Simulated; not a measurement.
# 4 H2O + 1 Mg + 2 Cl in a periodic box: molecular dynamics, part 2 of 3

Purpose: to see how the packed molecules move, order and perhaps react. The start is relaxed first. Runs: 300 steps of 0.5 fs under a Langevin thermostat at 500 K; 400 steps of 0.75 fs under a Langevin thermostat at 500 K. The molecules were packed at random to 1.493 g/cm³.

DFT PBE+D3(BJ), plane waves, PAW, scalar-relativistic, no spin polarisation.

### Step 7. Positions and forces

Extended XYZ, with forces in eV/Å:

```xyz
15
Lattice="5.708 0.000 0.000 0.000 5.708 0.000 0.000 0.000 5.708" Properties=species:S:1:pos:R:3:forces:R:3 pbc="T T T" time_fs=21.5 T=358 dE=0.5050
O     3.739    4.553    2.615    0.703    0.132   -1.331
H     4.242    4.516    1.723   -0.210    0.433    0.974
H     4.234    5.225    3.157   -0.117    0.006    0.075
O     2.417    2.853    4.657   -1.504   -0.297    1.271
H     2.864    2.398    5.421    0.074    0.254   -0.038
H     1.439    2.893    4.896    1.124    0.318   -0.345
O     1.502    2.422    2.160    0.460   -0.221   -0.411
H     1.108    3.094    1.553   -0.587    0.106    0.105
H     0.856    2.017    2.761   -0.872   -0.009    0.087
O     3.969    2.170    0.974    1.113    0.402    0.164
H     4.722    2.861    0.617   -0.974   -1.010    0.407
H     4.371    1.261    0.958   -0.148    0.730   -0.270
Mg    3.280    2.685    2.942    0.312   -0.244   -0.387
Cl    0.072    4.385    0.303   -0.140   -0.212    0.084
Cl    4.870    1.298    3.986    0.767   -0.388   -0.385
15
Lattice="5.708 0.000 0.000 0.000 5.708 0.000 0.000 0.000 5.708" Properties=species:S:1:pos:R:3:forces:R:3 pbc="T T T" time_fs=43.0 T=461 dE=0.5058
O     3.818    4.551    2.547    0.987    0.573   -1.248
H     4.594    4.850    1.924   -1.143   -0.831    0.781
H     3.868    5.143    3.306    0.281    0.885    0.619
O     2.441    2.943    4.771   -0.664    0.910    0.646
H     2.814    2.615    5.640    0.065   -0.077   -0.576
H     1.732    3.614    5.018    0.335   -0.731   -0.117
O     1.460    2.372    2.247    1.491    0.154   -0.920
H     0.956    3.017    1.728   -0.414    0.646   -0.698
H     0.871    2.066    2.914   -1.643   -0.859    1.552
O     3.942    2.201    1.103    0.222    2.180   -0.534
H     4.549    2.987    0.662   -0.501   -1.230    0.702
H     4.424    1.400    0.910    0.436   -0.852   -0.402
Mg    3.278    2.740    2.971    0.064   -0.582    0.041
Cl    0.045    4.337    0.333    0.043    0.320    0.006
Cl    4.853    1.345    3.971    0.441   -0.508    0.146
15
Lattice="5.708 0.000 0.000 0.000 5.708 0.000 0.000 0.000 5.708" Properties=species:S:1:pos:R:3:forces:R:3 pbc="T T T" time_fs=64.5 T=511 dE=0.5978
O     3.866    4.705    2.556    1.196   -0.805   -0.513
H     4.769    4.605    2.035   -1.510    0.176    0.280
H     4.117    5.490    3.107   -0.298   -0.036    0.453
O     2.523    3.048    4.901    0.304   -0.200   -0.970
H     2.999    2.591    5.631    0.069    0.135    0.342
H     1.718    3.460    5.255   -0.506    0.231    0.128
O     1.361    2.402    2.319    2.953    0.409   -0.711
H     0.979    3.112    1.791   -0.570    0.759   -0.720
H     0.664    1.961    2.778   -1.562   -0.925    1.194
O     4.051    2.264    1.117   -0.309   -2.311   -0.091
H     4.686    3.001    0.865    0.414   -0.025   -0.548
H     4.436    1.373    0.775   -0.593    1.806    0.716
Mg    3.248    2.759    3.026   -0.343    0.517    0.037
Cl    0.048    4.360    0.452    0.792    0.661   -0.388
Cl    4.941    1.370    3.890   -0.036   -0.393    0.791
15
Lattice="5.708 0.000 0.000 0.000 5.708 0.000 0.000 0.000 5.708" Properties=species:S:1:pos:R:3:forces:R:3 pbc="T T T" time_fs=85.5 T=395 dE=0.5055
O     3.836    4.740    2.654   -0.140   -0.680   -1.959
H     4.290    4.911    1.744   -0.343   -0.683    1.296
H     4.207    5.454    3.209    0.233    0.337    0.572
O     2.597    3.213    4.890    0.153    0.084   -0.912
H     2.992    2.764    5.684   -0.267    0.132    0.330
H     1.704    3.551    5.025   -0.805    0.300    0.656
O     1.470    2.508    2.236   -0.221   -0.256    0.158
H     0.930    3.158    1.716    0.236    0.561   -0.415
H     0.765    2.038    2.743   -0.086   -0.282    0.331
O     3.886    2.257    1.038   -1.461   -2.038    1.143
H     4.660    2.745    0.787    1.947    1.215   -0.775
H     4.036    1.308    0.801    0.110    0.652    0.140
Mg    3.208    2.816    3.131    0.678    0.512   -0.948
Cl    0.105    4.454    0.414   -0.140    0.081   -0.075
Cl    4.976    1.390    3.861    0.106    0.064    0.459
15
Lattice="5.708 0.000 0.000 0.000 5.708 0.000 0.000 0.000 5.708" Properties=species:S:1:pos:R:3:forces:R:3 pbc="T T T" time_fs=107.0 T=481 dE=0.7311
O     3.728    4.667    2.696    0.447    0.428   -2.630
H     4.239    4.829    1.839   -0.324   -0.389    0.164
H     4.250    5.255    3.236    0.595    1.225    1.669
O     2.508    3.378    4.790    1.344   -0.701    0.366
H     2.995    3.040    5.606   -1.083    0.203   -0.848
H     1.677    3.815    5.059   -0.495    0.147    0.272
O     1.459    2.557    2.209    0.531   -1.511    1.215
H     1.061    3.230    1.686   -0.789    1.875   -1.622
H     0.665    2.160    2.649    0.309   -0.293    0.490
O     3.843    2.167    1.069   -1.055    1.997    1.234
H     4.503    2.765    0.709    1.520    1.171   -0.408
H     4.075    1.373    0.653    0.467   -2.665   -1.066
Mg    3.293    2.874    3.007   -0.791   -1.397    0.536
Cl    0.109    4.555    0.337   -0.611    0.026    0.298
Cl    4.987    1.438    3.871   -0.064   -0.116    0.329
15
Lattice="5.708 0.000 0.000 0.000 5.708 0.000 0.000 0.000 5.708" Properties=species:S:1:pos:R:3:forces:R:3 pbc="T T T" time_fs=128.5 T=361 dE=0.6084
O     3.800    4.802    2.651   -0.566   -1.393   -1.119
H     4.462    5.138    2.026    0.611   -0.170   -0.500
H     3.781    5.423    3.363    0.201    0.958    1.383
O     2.350    3.408    4.660    0.327   -0.402    0.055
H     2.736    2.922    5.440   -0.578    0.700   -0.355
H     1.498    3.919    4.917    0.784   -0.650    0.188
O     1.392    2.555    2.151    0.557   -1.205    1.971
H     0.882    3.043    1.512   -0.601    1.188   -1.177
H     0.716    2.314    2.885    0.693    0.052   -0.828
O     3.994    2.201    0.957   -1.429    0.004    0.919
H     4.678    2.670    0.460    0.790    0.494   -0.533
H     3.969    1.273    0.679    0.325   -0.099   -0.230
Mg    3.310    2.832    2.872   -0.500    0.576    0.043
Cl    0.064    4.658    0.305   -0.271   -0.120    0.075
Cl    5.029    1.519    3.931   -0.344    0.067    0.107
15
Lattice="5.708 0.000 0.000 0.000 5.708 0.000 0.000 0.000 5.708" Properties=species:S:1:pos:R:3:forces:R:3 pbc="T T T" time_fs=150.0 T=601 dE=0.5647
O     3.837    4.814    2.533    1.375    0.456    1.300
H     4.550    4.729    1.822   -0.162    0.656    0.028
H     4.310    5.371    3.292   -1.015   -1.013   -1.545
O     2.339    3.363    4.567    0.278    0.065    0.499
H     2.826    3.356    5.432   -0.473   -0.228   -0.698
H     1.410    3.680    4.760    0.663   -0.125    0.034
O     1.469    2.553    2.127   -0.031   -1.354    0.912
H     1.055    3.307    1.706   -0.650    0.961   -0.793
H     0.751    2.145    2.738    0.786    0.439   -0.523
O     4.037    2.285    0.881   -0.212   -0.560    0.120
H     4.699    2.952    0.578    0.409    0.403   -0.261
H     4.297    1.477    0.342   -0.430    0.749    0.731
Mg    3.366    2.838    2.783   -0.557    0.014    0.554
Cl   -0.002    4.683    0.244    0.116   -0.093    0.064
Cl    5.088    1.645    3.989   -0.098   -0.368   -0.422
```

On run 1: Against a set 500 K the second half averages 417 K with a spread of 64 K (in equilibrium 15 atoms would scatter by about 105 K, over a far longer run); 44 meV/atom has gone into potential energy, and a thermostat that acts over some 50 fs has not made it up in 150 fs. Over the second half H atoms stand 0.3 Å (root mean square) from where they began, and the farthest move is 0.5 Å.

### Step 8. Run 2

400 steps of 0.75 fs under a Langevin thermostat at 500 K, starting from the last frame of an earlier run, with new velocities.

Contents of input.yaml:

```yaml
accuracy: low
crystal:
  lattice:
    - [5.708267, 0.0, 0.0]
    - [0.0, 5.708267, 0.0]
    - [0.0, 0.0, 5.708267]
  atoms:
    - { symbol: O, position: [0.67220596, 0.84331833, 0.44372769] }
    - { symbol: H, position: [0.79712108, 0.82842808, 0.31913057] }
    - { symbol: H, position: [0.75498796, 0.94086862, 0.57673492] }
    - { symbol: O, position: [0.4098219, 0.58909251, 0.80011681] }
    - { symbol: H, position: [0.49512267, 0.58785872, 0.95153943] }
    - { symbol: H, position: [0.24693153, 0.64470267, 0.83381387] }
    - { symbol: O, position: [0.25733683, 0.44729342, 0.37267471] }
    - { symbol: H, position: [0.1847524, 0.57928065, 0.29891459] }
    - { symbol: H, position: [0.13163871, 0.37575433, 0.47962776] }
    - { symbol: O, position: [0.7071814, 0.40035342, 0.15431454] }
    - { symbol: H, position: [0.82315241, 0.51721924, 0.10120936] }
    - { symbol: H, position: [0.75279216, 0.25881912, 0.05993541] }
    - { symbol: Mg, position: [0.58972326, 0.49713299, 0.48751341] }
    - { symbol: Cl, position: [-0.00040422, 0.82033361, 0.04270923] }
    - { symbol: Cl, position: [0.89138539, 0.28819735, 0.69873456] }
basis:
  ecutwfc: 420.0
kpoints:
  mp_grid: { grid: [1, 1, 1] }
hamiltonian:
  xc: pbe
  dispersion: d3bj
scf:
  occupations: { method: fermi_dirac, width: 0.05 }
  lower_state_search: "off"
md:
  timestep: 0.75
  n_steps: 400
  ensemble: nvt_langevin
  temperature: 500.0
  initial_velocities: maxwell_boltzmann
  seed: 437398
  friction: 0.01
```

Run with:

```console
dft run input.yaml --threads 1 --pin off --max-ram 3072MiB --backend cpu --events-out ev --progress --plain --runs-dir out
```

Output, shortened:

```text
Warning: md: disabling space-group detection — thermal motion breaks the input geometry's symmetry, so no spatial operation reduces the k-mesh or symmetrises the density; time reversal is kept, so that k and −k are solved as one point where they differ and the mesh holds both, and exact [...]
Warning: RAYON_NUM_THREADS=1 ignored (pool sized by the plan → 1); use --threads N
[...]
Pseudopotentials: kind: paw
Pseudopotential: O, paw, valence charge 6, recommended cutoff 420 eV (normal), O.paw
Pseudopotential: H, paw, valence charge 1, recommended cutoff 420 eV (normal), H.paw
[...]
md step     4: t =     3.00 fs  T =   366.3 K  F+E_penalty+E_count = -6487.59454251 eV  E_kin = 0.710239 eV  (8 SCF iters, 3 dispersion substeps)
[...]
md step     8: t =     6.00 fs  T =   434.7 K  F+E_penalty+E_count = -6487.58701411 eV  E_kin = 0.842755 eV  (6 SCF iters, 3 dispersion substeps)
[...]
md step    12: t =     9.00 fs  T =   407.3 K  F+E_penalty+E_count = -6487.55139850 eV  E_kin = 0.789781 eV  (6 SCF iters, 3 dispersion substeps)
[...]
md step    16: t =    12.00 fs  T =   298.7 K  F+E_penalty+E_count = -6487.46143168 eV  E_kin = 0.579153 eV  (6 SCF iters, 3 dispersion substeps)
md step    17: t =    12.75 fs  T =   317.8 K  F+E_penalty+E_count = -6487.46208389 eV  E_kin = 0.616269 eV  (6 SCF iters, 3 dispersion substeps)
```

### Step 9. The log goes on: dynamics from the last frame of the run before

Output, continued, shortened:

```text
md step    18: t =    13.50 fs  T =   340.7 K  F+E_penalty+E_count = -6487.44463775 eV  E_kin = 0.660523 eV  (6 SCF iters, 3 dispersion substeps)
[...]
md step    32: t =    24.00 fs  T =   292.7 K  F+E_penalty+E_count = -6487.25236725 eV  E_kin = 0.567540 eV  (7 SCF iters, 3 dispersion substeps)
[...]
md step    46: t =    34.50 fs  T =   408.4 K  F+E_penalty+E_count = -6487.37206029 eV  E_kin = 0.791889 eV  (6 SCF iters, 3 dispersion substeps)
[...]
  atom   3  H      0.05254585     0.05134493     0.44631637
  atom   4  O      1.67517768    -0.88116636    -1.33700246
  atom   5  H     -0.87037071     0.58046747     0.01583502
  atom   6  H     -0.43576343     0.35775534     0.63178648
  atom   7  O     -0.97527907     0.45897381     0.23424920
  atom   8  H     -0.26567357    -0.88660515    -0.11118900
[...]
--- MD trajectory: 400 steps, t = 0.0 → 300.0 fs ---
  final state: T = 450.9 K   F+E_penalty+E_count = -6487.04573273 eV   E_kin = 0.874178 eV
```

Wall time 4.7 min (1 thread of an Arm CPU, shared host); peak memory 0.32 GiB.

### Step 10. The trajectory

One step in 21; energies are changes from step 0; msd is the mean square displacement from the start, the centre of mass held:

```
time (fs)  T (K)  potential energy change (meV/atom)  msd H (Å²)  msd O (Å²)  msd Cl (Å²)  msd Mg (Å²)
      0.0    467                                 0.0       0.000       0.000        0.000        0.000
     15.8    343                                22.1       0.133       0.012        0.004        0.001
     31.5    483                                 9.5       0.181       0.032        0.011        0.015
     47.2    390                                31.2       0.174       0.053        0.022        0.010
     63.0    576                                15.6       0.213       0.054        0.032        0.007
     78.8    602                                17.1       0.129       0.053        0.046        0.047
     94.5    528                                31.2       0.104       0.049        0.044        0.085
    110.2    604                                 9.5       0.123       0.032        0.030        0.057
    126.0    545                                11.9       0.117       0.034        0.037        0.039
    141.8    607                                -4.2       0.091       0.046        0.054        0.020
    157.5    451                                 9.9       0.186       0.069        0.049        0.033
    173.2    447                                18.3       0.162       0.120        0.039        0.034
    189.0    407                                23.8       0.235       0.158        0.033        0.018
    204.8    421                                28.3       0.350       0.162        0.034        0.009
    220.5    437                                30.8       0.374       0.158        0.041        0.005
    236.2    495                                19.4       0.365       0.162        0.053        0.002
    252.0    432                                24.1       0.340       0.159        0.063        0.001
    267.8    407                                29.2       0.292       0.166        0.069        0.005
    283.5    660                                15.1       0.241       0.173        0.065        0.018
    299.2    521                                34.9       0.303       0.166        0.065        0.061
    300.0    451                                43.3       0.317       0.165        0.065        0.064
```

time (fs), T (K) and a bar:
```
      0.0        467 ############
     12.8        318 
     26.2        383 #####
     39.0        343 ##
     52.5        455 ############
     65.2        619 #########################
     78.0        584 ######################
     91.5        368 ####
    104.2        676 ##############################
    117.8        515 #################
    130.5        446 ###########
    143.2        628 ##########################
    156.8        448 ###########
    169.5        431 #########
    182.2        489 ##############
    195.8        473 #############
    208.5        359 ###
    222.0        407 #######
    234.8        481 ##############
    247.5        392 ######
    261.0        457 ############
    273.8        535 ##################
    287.2        624 ##########################
    300.0        451 ###########
```

Pair distribution over the second half of the run:

```
r (Å)  g H–H  g O–H  g O–O
 0.68   0.00   0.00   0.00
 0.84   0.00   1.86   0.00
 1.00   0.00  20.11   0.00
 1.16   0.00   1.29   0.00
 1.32   0.10   0.00   0.00
 1.48   2.17   0.03   0.00
 1.64   2.73   0.63   0.00
 1.80   0.47   0.33   0.00
 1.96   0.59   0.02   0.00
 2.12   1.06   0.00   0.00
 2.28   0.86   0.03   0.00
 2.44   0.60   0.18   0.00
 2.60   0.88   0.82   2.12
 2.76   1.19   1.12   2.73
```

First peaks of g(r) (not always the tallest), and, where a minimum follows, the mean number of second-named atoms round a first-named one up to the next minimum:

```
pair  peak (Å)  height  minimum (Å)  neighbours
 H–H      1.56     3.3         1.88         1.1
 O–H      1.00    20.1         1.32         2.0
```

Maxima of the velocity power spectrum (cm⁻¹, relative height; resolution about 220 cm⁻¹): 330 (100), 720 (44), 1640 (33).

(Continued in part 3 of 3.)
